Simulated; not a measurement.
**Cu on Pd (Palladium) (110)**

An exercise on one series of results from a longer session: the logs are not shown, and one member is left open.

Computed with an electronic-structure code (DFT PBE+D3(BJ), scalar-relativistic, plane waves, PAW, unless a step's input says otherwise).

1 further run of the same task is left out (set aside as unsound or not needed).

## The starting structure

It takes space group Fm-3m (No. 225, cubic). The conventional cell has a = 3.889 Å, b = 3.889 Å, c = 3.889 Å, α = 90.00°, β = 90.00°, γ = 90.00°. Around Pd (site symmetry m-3m) lie 12 Pd at 2.75 Å.

Coordinates:

```xyz
1
Lattice="0.0000 1.9447 1.9447 1.9447 0.0000 1.9447 1.9447 1.9447 0.0000" Properties=species:S:1:pos:R:3 pbc="T T T"
Pd    0.0000    0.0000    0.0000
```

It is the result of an earlier relaxation at this level (volume 14.71 Å³/atom; gap on the mesh: none (metal)).

A (110) slab, 6.9 Å thick as cut, with 17 Å of vacuum; its outer planes are Pd (top) and Pd (bottom).

The slab as cut. Its planes from the bottom up:

```
plane  atoms per cell  height over the lowest (Å)
    1              Pd                        0.00
    2              Pd                        1.38
    3              Pd                        2.75
    4              Pd                        4.13
    5              Pd                        5.50
    6              Pd                        6.88
```

Set-up of the first run:

Planes are indexed in the bulk's conventional cell (Fm-3m (No. 225)), a = 3.889 Å, b = 3.889 Å, c = 3.889 Å, α = 90.00°, β = 90.00°, γ = 90.00°.

The input, input.yaml:

```yaml
crystal:
  lattice:
    - [2.75027239, 0.0, 0.0]
    - [0.0, 3.8894725142, 0.0]
    - [0.0, 0.0, 23.875680975]
  atoms:
    - { symbol: Pd, position: [0.5, 0.5, 0.3560107881] }
    - { symbol: Pd, position: [0.0, 0.0, 0.4136064729] }
    - { symbol: Pd, position: [0.5, 0.5, 0.4712021576] }
    - { symbol: Pd, position: [0.0, 0.0, 0.5287978424] }
    - { symbol: Pd, position: [0.5, 0.5, 0.5863935271] }
    - { symbol: Pd, position: [0.0, 0.0, 0.6439892119] }
basis:
  ecutwfc: 420
kpoints:
  mp_grid: { grid: [10, 8, 1] }
hamiltonian:
  xc: pbe
  dispersion: d3bj
scf:
  occupations: { method: gaussian, width: 0.1 }
output:
  forces: true
  eigenvalues: true
relax:
  adjacent_minimum: "off"
  f_tol: 0.03
  max_steps: 70
  constraints: [{ sites: [0, 1, 2] }]
efield:
  axis: 3
  dipole_correction: true
```

The run is started by

```console
$ dft run input.yaml --threads 2 --pin off --max-ram 5120MiB --backend cpu --events-out ev --progress --plain --runs-dir out
```

Steps of the session up to this table: Relaxing the clean slab; Cu at the top (Pd) site; Cu put at a bridge (Pd-Pd) site; Cu at the hollow over Pd site; Start: Cu, bridge (Pd-Pd).

One of the session's tables, all rows but one given; the rest of the session is left out.

| start | E_ads (eV) | height (Å) | Δφ, top (eV) | Δ dipole (e·Å) |
| --- | --- | --- | --- | --- |
| top (Pd) at (0.00, 0.00) | -2.83 | 2.38 | -0.82 | +0.043 |
| bridge (Pd-Pd) at (0.00, 0.50) | ? | ? | ? | ? |
| hollow over Pd at (0.50, 0.50) | -4.37 | 1.06 | -0.14 | +0.010 |
| bridge (Pd-Pd) at (0.50, 0.00) | -3.24 | 2.07 | -0.53 | +0.027 |

Q: Estimate the row for bridge (Pd-Pd) at (0.00, 0.50) from the others.

As computed: E_ads (eV): -3.76; height (Å): 1.44; Δφ, top (eV): -0.35; Δ dipole (e·Å): +0.019. In the column «E_ads (eV)» it lies between hollow over Pd at (0.50, 0.50) (-4.37) and bridge (Pd-Pd) at (0.50, 0.00) (-3.24).

Caveats from the session: A start on a symmetric site keeps its symmetry, so an end may be a saddle point and not a minimum. Warnings in the runs' records: xc potential rough in thin density.

Time and hardware: 5 of the runs behind this (PBE+D3(BJ) relaxation; inputs of 6 to 7 atoms) took 2.2 to 6.3 min of wall time each (median 5.2 min), on 2 threads of Arm Neoverse N1. The hosts were shared, and the program was a development build.
